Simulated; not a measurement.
# As2Pb: a trial structure relaxed

Where does As2Pb go from the start given, ThAs2 type (P4/nmm, No. 129)?

Method: DFT PBE, scalar-relativistic, plane waves, PAW.

## (1) The structure to begin with

It takes space group P4/nmm (No. 129, tetragonal). The conventional cell has a = 4.087 Å, b = 4.087 Å, c = 8.577 Å, α = 90.00°, β = 90.00°, γ = 90.00°. As (site symmetry -4m2) is surrounded by 4 As at 2.89 Å and 4 Pb at 3.15 Å. Around As (site symmetry 4mm) lie 5 Pb at 2.97 to 3.09 Å. Pb (site symmetry 4mm) has 9 As at 2.97 to 3.15 Å as nearest neighbours.

Structure file:

```
As Pb
1.0
     4.08697    0.00000    0.00000
     0.00000    4.08697    0.00000
     0.00000    0.00000    8.57704
As Pb
4 2
Direct
  0.00000 0.00000 0.00000
  0.50000 0.50000 0.00000
  0.50000 0.00000 0.64000
  0.00000 0.50000 0.36000
  0.50000 0.00000 0.28000
  0.00000 0.50000 0.72000
```

## (2) Probe: one point at the start

File input.yaml:

```yaml
crystal:
  lattice:
    - [4.0869707043, 0.0, 0.0]
    - [0.0, 4.0869707043, 0.0]
    - [0.0, 0.0, 8.5770371486]
  atoms:
    - { symbol: As, position: [0.0, 0.0, 0.0] }
    - { symbol: As, position: [0.5, 0.5, 0.0] }
    - { symbol: As, position: [0.5, 0.0, 0.64] }
    - { symbol: As, position: [0.0, 0.5, 0.36] }
    - { symbol: Pb, position: [0.5, 0.0, 0.28] }
    - { symbol: Pb, position: [0.0, 0.5, 0.72] }
basis:
  ecutwfc: 420
kpoints:
  mp_grid: { grid: [4, 4, 2] }
hamiltonian:
  xc: pbe
scf:
  occupations: { method: gaussian, width: 0.1 }
  lower_state_search: "off"
output:
  forces: true
  stress: true
  eigenvalues: true
```

Started as:

```bash
dft run input.yaml --threads 1 --pin off --max-ram 2560MiB --backend cpu --events-out ev --progress --plain --runs-dir out
```

Log, cut to the lines that bear on the results:

```text
[...]
SCF converged after 8 iterations
Free energy (F): -43235.036467 eV
[...]
E sigma→0 (E₀):  -43235.026033 eV
Entropy (-TS):   -0.020868 eV (-3.478 meV/atom)
Fermi energy:    10.680462 eV
[...]
--- Forces (eV/Å), atoms counted from 1 ---
  atom   1  As     0.00000000     0.00000000    -0.00000000
  atom   2  As     0.00000000     0.00000000     0.00000000
  atom   3  As     0.00000000     0.00000000    -0.27416553
  atom   4  As     0.00000000     0.00000000     0.27416553
  atom   5  Pb     0.00000000     0.00000000     0.77524986
  atom   6  Pb     0.00000000     0.00000000    -0.77524986
[...]
--- Stress (GPa, compression-positive) ---
        0.902302       0.000000       0.000000
        0.000000       0.902302       0.000000
        0.000000       0.000000       3.084955
  P = ⅓ Tr σ = 1.6299 GPa (16.299 kbar)
--- Band table (eV; the first three rows and the last of 12) ---
[...]
```

It took 4.3 s on 1 thread of Intel Xeon at 2.60GHz (Ice Lake), shared host; peak memory 0.47 GiB.

Read-out: pressure 1.6 GPa, largest force 0.78 eV/Å, gap on this mesh none (metal). Stress or forces are large, so a loose relaxation on a coarse mesh comes first.

## (3) A loose first relaxation

input.yaml: that of step 2 with these lines changed.

```diff
@@ -25 +25,6 @@
   eigenvalues: true
+relax:
+  adjacent_minimum: "off"
+  f_tol: 0.04
+  max_steps: 70
+  cell: { stress_tol: 0.4 }
```

Started as:

```bash
dft run input.yaml --threads 1 --pin off --max-ram 2560MiB --backend cpu --events-out ev --progress --plain --runs-dir out
```

Log:

```text
Warning: RAYON_NUM_THREADS=1 ignored (pool sized by the plan → 1); use --threads N
Engine: dft, x86_64-unknown-linux-gnu
Pseudopotentials: kind: paw
Pseudopotential: As, paw, valence charge 15, recommended cutoff 420 eV (normal), As.paw
Pseudopotential: Pb, paw, valence charge 14, recommended cutoff 420 eV (normal), Pb.paw
Functional definition: PBE
  parameter kappa = 0.804
  parameter beta = 0.06672455060314922
  exchange = pbe_x(kappa = kappa, mu = beta*pi^2/3)
  correlation = pbe_c(beta = beta)
Crystal: 6 atoms, lattice volume = 143.265 Å³
Basis set: ecut = 420 eV, 2789 PW (Γ), exchange–correlation on 60×60×120 points (8 copies of the dense FFT grid, shifted against one another)
Bands: 53, of which v1, the nominal top of the filled ones, is band 44 counted from 1 (43 counted from 0)
Symmetry: 16 space group operations
Space group: P4/nmm (ITA 129), of the structure as read, at distance tolerance 5.2e-5 Å
k-points: 12 of 32
Non-local potential: As, projectors of the file, l = 0: 2, l = 1: 2, l = 2: 3, l = 3: 1
Non-local potential: Pb, projectors of the file, l = 0: 2, l = 1: 2, l = 2: 2, l = 3: 2
PAW form: soft (Blöchl's): semilocal exchange-correlation on the pseudo side does not see the compensation charge
PAW one-centre angular grid: As, 590 points (default); XC on 64 Gauss nodes
PAW one-centre angular grid: Pb, 590 points (default); XC on 64 Gauss nodes
Initial density: superposition of atomic densities (neutral atoms: chi_scale 0, normalization atom), corrected by the library's trained network
Initial wavefunctions: pseudopotential atomic-orbital guess
Functional: x = pbe(κ = 0.804, μ = 0.2195149727645171), c = pbe(β = 0.06672455060314922)
SCF iter   1: F=—  HF=-43235.061166 eV  |F-HF|=—  |Δ(HF+E_count)|=         —  Δρ=4.88e-3  dr2=2.04e-1  ethr=1.77e-3  ⟨swp⟩=7.2  Hψ=2387  notcnv=0  defer=3
preconditioner: auto → Kerker (q_TF=auto, 2.515 Å⁻¹)  [metal: Δε(μ)=0.071 eV  Ē_g=13.078 eV  σ=0.100 eV  W_gap=0.38  n_scr=38 (ndim 8)  ℏωp=21.5 eV  f_vac=0.000  D(μ)=4.48/eV (n_scr^D=38)]
SCF iter   2: F=—  HF=-43235.045872 eV  |F-HF|=—  |Δ(HF+E_count)|=   1.53e-2  Δρ=2.88e-3  dr2=8.72e-2  ethr=2.32e-4  ⟨swp⟩=1.0  Hψ=732  notcnv=0  defer=7
preconditioner: auto → Resta (q_TF=auto, 2.515 Å⁻¹)  ε∞=3.7  [insulator: Δε(μ)=0.101 eV  Ē_g=13.075 eV  σ=0.100 eV  W_gap=0.53  n_scr=38 (ndim 8)  ℏωp=21.5 eV  f_vac=0.000  D(μ)=4.34/eV (n_scr^D=38)  ε∞_Penn≈3.7]
SCF iter   3: F=—  HF=-43235.036794 eV  |F-HF|=—  |Δ(HF+E_count)|=   9.08e-3  Δρ=6.56e-4  dr2=7.13e-4  ethr=9.91e-5  ⟨swp⟩=1.9  Hψ=661  notcnv=0  defer=7
SCF iter   4: F=—  HF=-43235.036456 eV  |F-HF|=—  |Δ(HF+E_count)|=   3.38e-4  Δρ=3.12e-4  dr2=1.48e-4  ethr=8.10e-7  ⟨swp⟩=2.0  Hψ=1015  notcnv=0  defer=7
SCF iter   5: F=—  HF=-43235.036448 eV  |F-HF|=—  |Δ(HF+E_count)|=   7.41e-6  Δρ=1.13e-4  dr2=1.78e-5  ethr=1.68e-7  ⟨swp⟩=2.0  Hψ=1018  notcnv=0  defer=7
SCF iter   6: F=—  HF=-43235.036467 eV  |F-HF|=—  |Δ(HF+E_count)|=   1.83e-5  Δρ=4.40e-5  dr2=3.89e-6  ethr=2.03e-8  ⟨swp⟩=2.0  Hψ=941  notcnv=0  defer=7
SCF iter   7: F=—  HF=-43235.036467 eV  |F-HF|=—  |Δ(HF+E_count)|=   1.72e-7  Δρ=1.20e-5  dr2=1.74e-7  ethr=4.42e-9  ⟨swp⟩=2.0  Hψ=1138  notcnv=0  defer=7
SCF iter   8: F=-43235.036467 eV  HF=-43235.036467 eV  |F-HF|=3.10e-8  |Δ(HF+E_count)|=   8.15e-8  Δρ=4.09e-6  dr2=2.47e-8  ethr=1.14e-10  ⟨swp⟩=9.8  Hψ=2842  notcnv=0
SCF 1 converged in 8 iterations: F = -43235.036467 eV  dr2 = 2.47e-8
relax step   1: F+E_penalty+E_count = -43235.03646658 eV  Δ(F+E_penalty+E_count) = +0.000e0 eV  max|allowed force component| = 7.752e-1 eV/Å  Δτ_max = 0.0000 Å  P = +1.630 GPa  Ω = 143.265 Å³  (8 SCF iters, dr2 threshold 1.00e-7 eV, accepted)
Crystal: 6 atoms, lattice volume = 149.051 Å³
Basis set: ecut = 420 eV, 2925 PW (Γ), exchange–correlation on 60×60×120 points (8 copies of the dense FFT grid, shifted against one another)
Initial density: handed on by an earlier stage of this run
Initial wavefunctions: those handed on with the density
iter 1 solved again at ethr=4.57e-5 eV; its pass at ethr=3.10e-3 eV (dr2=4.02e-2 eV) is discarded
SCF iter   1: F=—  HF=-43235.158008 eV  |F-HF|=—  |Δ(HF+E_count)|=         —  Δρ=4.46e-3  dr2=4.15e-2  ethr=4.57e-5  ⟨swp⟩=1.6  Hψ=3298  notcnv=0
preconditioner: auto → Kerker (q_TF=auto, 2.499 Å⁻¹)  [metal: Δε(μ)=0.042 eV  Ē_g=13.002 eV  σ=0.100 eV  W_gap=0.23  n_scr=38 (ndim 8)  ℏωp=21.1 eV  f_vac=0.000  D(μ)=6.73/eV (n_scr^D=56)]
SCF iter   2: F=—  HF=-43235.153936 eV  |F-HF|=—  |Δ(HF+E_count)|=   4.07e-3  Δρ=2.82e-3  dr2=2.04e-2  ethr=4.57e-5  ⟨swp⟩=1.0  Hψ=636  notcnv=0
SCF iter   3: F=—  HF=-43235.150857 eV  |F-HF|=—  |Δ(HF+E_count)|=   3.08e-3  Δρ=5.05e-4  dr2=5.66e-4  ethr=2.32e-5  ⟨swp⟩=2.7  Hψ=923  notcnv=0
SCF iter   4: F=—  HF=-43235.150875 eV  |F-HF|=—  |Δ(HF+E_count)|=   1.78e-5  Δρ=2.13e-4  dr2=2.29e-4  ethr=6.43e-7  ⟨swp⟩=2.0  Hψ=1165  notcnv=0
SCF iter   5: F=—  HF=-43235.150827 eV  |F-HF|=—  |Δ(HF+E_count)|=   4.78e-5  Δρ=8.30e-5  dr2=1.70e-5  ethr=2.60e-7  ⟨swp⟩=2.8  Hψ=1234  notcnv=0
SCF iter   6: F=—  HF=-43235.150831 eV  |F-HF|=—  |Δ(HF+E_count)|=   3.75e-6  Δρ=3.05e-5  dr2=2.00e-6  ethr=1.94e-8  ⟨swp⟩=2.1  Hψ=768  notcnv=0
SCF iter   7: F=-43235.150831 eV  HF=-43235.150832 eV  |F-HF|=1.11e-7  |Δ(HF+E_count)|=   5.86e-7  Δρ=7.13e-6  dr2=1.91e-7  ethr=6.82e-10  ⟨swp⟩=6.6  Hψ=2729  notcnv=0
SCF 2 converged in 7 iterations: F = -43235.150831 eV  dr2 = 1.91e-7
relax step   2: F+E_penalty+E_count = -43235.15083143 eV  Δ(F+E_penalty+E_count) = -1.144e-1 eV  max|allowed force component| = 3.101e-1 eV/Å  Δτ_max = 0.1951 Å  P = -0.284 GPa  Ω = 149.051 Å³  energy of the carried Pulay correction = -8.000e-4 eV  (7 SCF iters, dr2 threshold 6.00e-7 eV, accepted)
Crystal: 6 atoms, lattice volume = 148.135 Å³
Basis set: ecut = 420 eV, 2909 PW (Γ), exchange–correlation on 60×60×120 points (8 copies of the dense FFT grid, shifted against one another)
iter 1 solved again at ethr=1.21e-5 eV; its pass at ethr=3.10e-3 eV (dr2=1.07e-2 eV) is discarded
SCF iter   1: F=—  HF=-43235.183444 eV  |F-HF|=—  |Δ(HF+E_count)|=         —  Δρ=1.74e-3  dr2=1.04e-2  ethr=1.21e-5  ⟨swp⟩=2.0  Hψ=2642  notcnv=0
preconditioner: auto → Kerker (q_TF=auto, 2.501 Å⁻¹)  [metal: Δε(μ)=0.053 eV  Ē_g=12.999 eV  σ=0.100 eV  W_gap=0.29  n_scr=38 (ndim 8)  ℏωp=21.1 eV  f_vac=0.000  D(μ)=6.52/eV (n_scr^D=54)]
SCF iter   2: F=—  HF=-43235.182710 eV  |F-HF|=—  |Δ(HF+E_count)|=   7.34e-4  Δρ=1.02e-3  dr2=3.49e-3  ethr=1.18e-5  ⟨swp⟩=1.0  Hψ=636  notcnv=0
SCF iter   3: F=—  HF=-43235.182418 eV  |F-HF|=—  |Δ(HF+E_count)|=   2.92e-4  Δρ=2.02e-4  dr2=1.35e-4  ethr=3.96e-6  ⟨swp⟩=2.3  Hψ=1058  notcnv=0
SCF iter   4: F=—  HF=-43235.182378 eV  |F-HF|=—  |Δ(HF+E_count)|=   3.99e-5  Δρ=1.21e-4  dr2=2.20e-5  ethr=1.53e-7  ⟨swp⟩=2.0  Hψ=1159  notcnv=0
SCF iter   5: F=—  HF=-43235.182380 eV  |F-HF|=—  |Δ(HF+E_count)|=   1.98e-6  Δρ=2.39e-5  dr2=1.60e-6  ethr=2.50e-8  ⟨swp⟩=2.0  Hψ=1169  notcnv=0
SCF iter   6: F=-43235.182379 eV  HF=-43235.182379 eV  |F-HF|=1.01e-7  |Δ(HF+E_count)|=   1.03e-6  Δρ=7.84e-6  dr2=2.41e-7  ethr=6.82e-10  ⟨swp⟩=6.4  Hψ=2739  notcnv=0
SCF 3 converged in 6 iterations: F = -43235.182379 eV  dr2 = 2.41e-7
relax step   3: F+E_penalty+E_count = -43235.18237914 eV  Δ(F+E_penalty+E_count) = -3.155e-2 eV  max|allowed force component| = 3.404e-2 eV/Å  Δτ_max = 0.0495 Å  P = -0.122 GPa  Ω = 148.135 Å³  energy of the carried Pulay correction = -6.754e-4 eV  (6 SCF iters, dr2 threshold 6.00e-7 eV, accepted)
Initial wavefunctions: pseudopotential atomic-orbital guess (no wavefunctions were taken with the density)
iter 1 solved again at ethr=1.66e-7 eV; its pass at ethr=3.10e-3 eV (dr2=1.46e-4 eV) is discarded
SCF iter   1: F=—  HF=-43235.183099 eV  |F-HF|=—  |Δ(HF+E_count)|=         —  Δρ=5.06e-5  dr2=7.05e-7  ethr=1.66e-7  ⟨swp⟩=3.2  Hψ=3896  notcnv=0
preconditioner: auto → Kerker (q_TF=auto, 2.501 Å⁻¹)  [metal: Δε(μ)=0.046 eV  Ē_g=13.002 eV  σ=0.100 eV  W_gap=0.25  n_scr=38 (ndim 8)  ℏωp=21.1 eV  f_vac=0.000  D(μ)=6.52/eV (n_scr^D=54)]
SCF iter   2: F=—  HF=-43235.183137 eV  |F-HF|=—  |Δ(HF+E_count)|=   3.72e-5  Δρ=2.76e-5  dr2=2.88e-7  ethr=8.01e-10  ⟨swp⟩=2.0  Hψ=1161  notcnv=0
SCF iter   3: F=—  HF=-43235.183139 eV  |F-HF|=—  |Δ(HF+E_count)|=   2.83e-6  Δρ=8.65e-6  dr2=6.62e-8  ethr=3.28e-10  ⟨swp⟩=2.4  Hψ=860  notcnv=0
SCF iter   4: F=—  HF=-43235.183140 eV  |F-HF|=—  |Δ(HF+E_count)|=   1.96e-7  Δρ=1.95e-6  dr2=1.20e-8  ethr=7.52e-11  ⟨swp⟩=3.0  Hψ=1200  notcnv=0
iter 5 did not close the SCF: its close was put off for the readings that it lacked (scf_convergence_deferred on its scf_iter line)
SCF iter   5: F=-43235.183140 eV  HF=-43235.183140 eV  |F-HF|=1.38e-10  |Δ(HF+E_count)|=   2.13e-9  Δρ=6.44e-7  dr2=1.07e-9  ethr=1.36e-11  ⟨swp⟩=2.4  Hψ=918  notcnv=0
SCF iter   6: F=-43235.183140 eV  HF=-43235.183140 eV  |F-HF|=2.91e-11  |Δ(HF+E_count)|=  1.89e-10  Δρ=1.42e-7  dr2=3.57e-11  ethr=1.21e-12  ⟨swp⟩=2.3  Hψ=2043  notcnv=0
SCF 4 converged in 6 iterations: F = -43235.183140 eV  dr2 = 3.57e-11
relax step   4: F+E_penalty+E_count = -43235.18313957 eV  Δ(F+E_penalty+E_count) = -7.604e-4 eV  max|allowed force component| = 3.400e-2 eV/Å  Δτ_max = 0.0000 Å  P = -0.119 GPa  Ω = 148.135 Å³  stress off target by 3.16e-1 GPa  SCF on the basis re-selected at this cell (its energy is not comparable with the rows above)  (6 SCF iters)
basis re-selected at this cell: Δ(F+E_penalty+E_count) = -7.604e-4 eV, ΔP = +0.002 GPa vs the last step (what re-selecting the basis moved, of the pressure what is left beyond the Pulay correction that the steps carried, after the strain that the cell walked since its last selection, with what the two solves' SCF thresholds leave and, on support functions, any second-order correction that the steps lacked; it is no measure of the basis error at this ecutwfc). This SCF's stress stands 3.16e-1 GPa from its target on what of the cell is left free (relax.cell.stress_tol is 4.00e-1 GPa) and its largest allowed force component is 3.40e-2 eV/Å (relax.f_tol is 4.00e-2 eV/Å): within both
SCF converged after 6 iterations
Free energy (F): -43235.183140 eV
Harris-Foulkes:  -43235.183140 eV  (|F-HF|=2.91e-11)
Internal energy: -43235.150526 eV  (E = F + TS)
E sigma→0 (E₀):  -43235.166833 eV
Entropy (-TS):   -0.032613 eV (-5.436 meV/atom)
Fermi energy:    10.077466 eV
--- Per-component energies (eV) ---
  E_band       = -1017.334393
  E_kinetic    = 984.321668
  E_local      = -8715.049964  (includes V_loc(G=0)·N_el)
  E_nonlocal   = -1983.728404
  E_hartree    = 4507.230234
  E_xc         = -755.375357
  E_vxc        = -577.894676  (∫ρ·V_xc dr)
  E_paw        = -28150.748446  (= ΣΔE_a)
  E_vpaw       = 260.555845  (= ΣTr[D̂ρ^β])
  E_aug_tail   = 0.000131  (compensation charges beyond the density's cutoff)
  E_ewald      = -9121.800389
  E_smearing   = -0.032613  (= −TS)
  E_closure    = 0.000000  (closes the sum)
  Σ components = -43235.183140   (vs F -43235.183140, Δ=0.00e0)
--- Forces (eV/Å), atoms counted from 1 ---
  atom   1  As     0.00000000     0.00000000     0.00000000
  atom   2  As     0.00000000     0.00000000     0.00000000
  atom   3  As     0.00000000     0.00000000     0.01533278
  atom   4  As     0.00000000     0.00000000    -0.01533278
  atom   5  Pb     0.00000000     0.00000000    -0.03400348
  atom   6  Pb     0.00000000     0.00000000     0.03400348
  max |Σ_I F_I| component: 3.23e-27 eV/Å
--- Stress (GPa, compression-positive) ---
       -0.315914       0.000000       0.000000
        0.000000      -0.315914       0.000000
        0.000000       0.000000       0.274323
  P = ⅓ Tr σ = -0.1192 GPa (-1.192 kbar)
--- Band table (eV; the first three rows and the last of 12) ---
  k-point 0: bands = ["-25.7836", "-25.7618", "-25.7543", "-25.7483", "-25.7483", "-25.7353", "-25.7353", "-25.7334", "-25.7282", "-25.7105", "-25.3737", "-25.3726", "-25.3553", "-25.3553", "-25.3535", "-25.3535", "-25.3160", "-25.3148", "-25.3118", "-25.3111", "-6.5932", "-6.5589", "-6.5238", "-6.5189", "-6.4902", "-6.4902", "-6.4824", "-6.4793", "-6.4742", "-6.4742", "-2.9834", "-1.7486", "-0.9704", "2.5260", "3.2750", "5.0325", "6.9989", "6.9989", "7.1939", "7.3619", "8.3323", "8.3323", "9.0338", "9.0338", "10.7256", "10.9595", "13.9080", "13.9080", "13.9642", "14.2981", "15.3456", "15.4844", "15.4844"]
  k-point 1: bands = ["-25.7836", "-25.7618", "-25.7543", "-25.7483", "-25.7483", "-25.7353", "-25.7353", "-25.7334", "-25.7282", "-25.7105", "-25.3737", "-25.3726", "-25.3552", "-25.3552", "-25.3535", "-25.3535", "-25.3160", "-25.3148", "-25.3118", "-25.3111", "-6.5972", "-6.5541", "-6.5230", "-6.5198", "-6.4889", "-6.4889", "-6.4824", "-6.4794", "-6.4755", "-6.4755", "-2.7547", "-2.3599", "-0.4163", "2.5260", "3.7164", "3.7827", "6.6677", "7.1494", "7.1494", "7.8764", "7.8764", "9.4092", "9.4092", "9.8649", "10.9426", "11.0391", "11.7683", "13.4428", "13.9546", "13.9546", "14.6461", "15.5539", "15.5539"]
  k-point 2: bands = ["-25.7731", "-25.7573", "-25.7503", "-25.7465", "-25.7464", "-25.7373", "-25.7373", "-25.7372", "-25.7318", "-25.7214", "-25.3734", "-25.3726", "-25.3551", "-25.3550", "-25.3539", "-25.3538", "-25.3159", "-25.3150", "-25.3113", "-25.3108", "-6.5729", "-6.5479", "-6.5048", "-6.5028", "-6.5021", "-6.4951", "-6.4932", "-6.4904", "-6.4832", "-6.4746", "-2.4706", "-1.2931", "-0.5438", "1.2102", "2.2736", "3.7082", "7.0586", "7.1975", "7.5927", "7.9043", "8.9009", "9.2493", "9.6218", "9.6655", "10.5833", "10.9066", "11.8857", "12.1942", "13.8752", "13.9627", "13.9845", "15.0626", "15.1072"]
  k-point 11: bands = ["-25.7648", "-25.7648", "-25.7498", "-25.7498", "-25.7463", "-25.7463", "-25.7341", "-25.7341", "-25.7236", "-25.7236", "-25.3726", "-25.3726", "-25.3557", "-25.3557", "-25.3535", "-25.3535", "-25.3159", "-25.3159", "-25.3100", "-25.3100", "-6.6152", "-6.6152", "-6.5161", "-6.5161", "-6.5055", "-6.5055", "-6.4993", "-6.4993", "-6.4171", "-6.4171", "0.0251", "0.0251", "0.2709", "0.2709", "2.4698", "2.4698", "5.2687", "5.2687", "5.6389", "5.6389", "6.9559", "6.9559", "8.6559", "8.6559", "9.3134", "9.3134", "14.1563", "14.1563", "15.7689", "15.7689", "15.8880", "15.8880", "16.1310"]
--- Relaxed structure (3 steps of the walk, 3 accepted, 1 SCFs on fresh bases) ---
  F+E_penalty+E_count = -43235.18313957 eV   max|allowed force component| = 3.400e-2 eV/Å   (the final SCF, on the basis selected at the relaxed cell)
  cell:  # Å, volume = 148.1346 Å³
    - [4.087892698220158, 0.0, 0.0]
    - [0.0, 4.087892698220158, 0.0]
    - [0.0, 0.0, 8.864567773119505]
  atoms:
    - { symbol: As, position: [-3.117033380715981e-35, -4.6632782861105234e-36, 3.143628592750398e-34] }
    - { symbol: As, position: [0.5, 0.5, 4.4908979896434254e-35] }
    - { symbol: As, position: [0.5, 1.2271784963448744e-36, 0.6341894154112666] }
    - { symbol: As, position: [1.300809206125567e-35, 0.5, 0.3658105845887335] }
    - { symbol: Pb, position: [0.5, -2.45435699268975e-37, 0.2969739541992981] }
    - { symbol: Pb, position: [1.742593464809722e-35, 0.5, 0.7030260458007019] }
```

Run time: 18 s. Hardware: 1 thread of Intel Xeon at 2.60GHz (Ice Lake), shared host; peak memory 0.49 GiB.

Step by step:

| step | E - E(step 1) (eV/cell) | largest force component (eV/Å) | pressure (GPa) | volume (Å³) |
| --- | --- | --- | --- | --- |
| 1 | 0.0000 | 0.7752 | 1.63 | 143.27 |
| 2 | -0.1144 | 0.3101 | -0.28 | 149.05 |
| 3 | -0.1459 | 0.0340 | -0.12 | 148.13 |
| 4 | -0.1467 | 0.0340 | -0.12 | 148.13 |

Step 1 is the start. Step 4 repeats the geometry before it on a plane-wave basis chosen anew for that cell, so its energy need not be comparable with the rows above.

|  | before | after | change |
| --- | --- | --- | --- |
| a (Å) | 4.087 | 4.088 | 0.0 % |
| b (Å) | 4.087 | 4.088 | 0.0 % |
| c (Å) | 8.577 | 8.865 | +3.4 % |
| volume (Å³/atom) | 23.88 | 24.69 | +3.4 % |
| shortest distance (Å) | 2.890 | 2.891 | 0.0 % |
| space group (0.01 Å) | P4/nmm | P4/nmm | same |

The run keeps the 16 symmetry operations of the start, so it could not have lowered the symmetry.

[end of part 1 of 2]
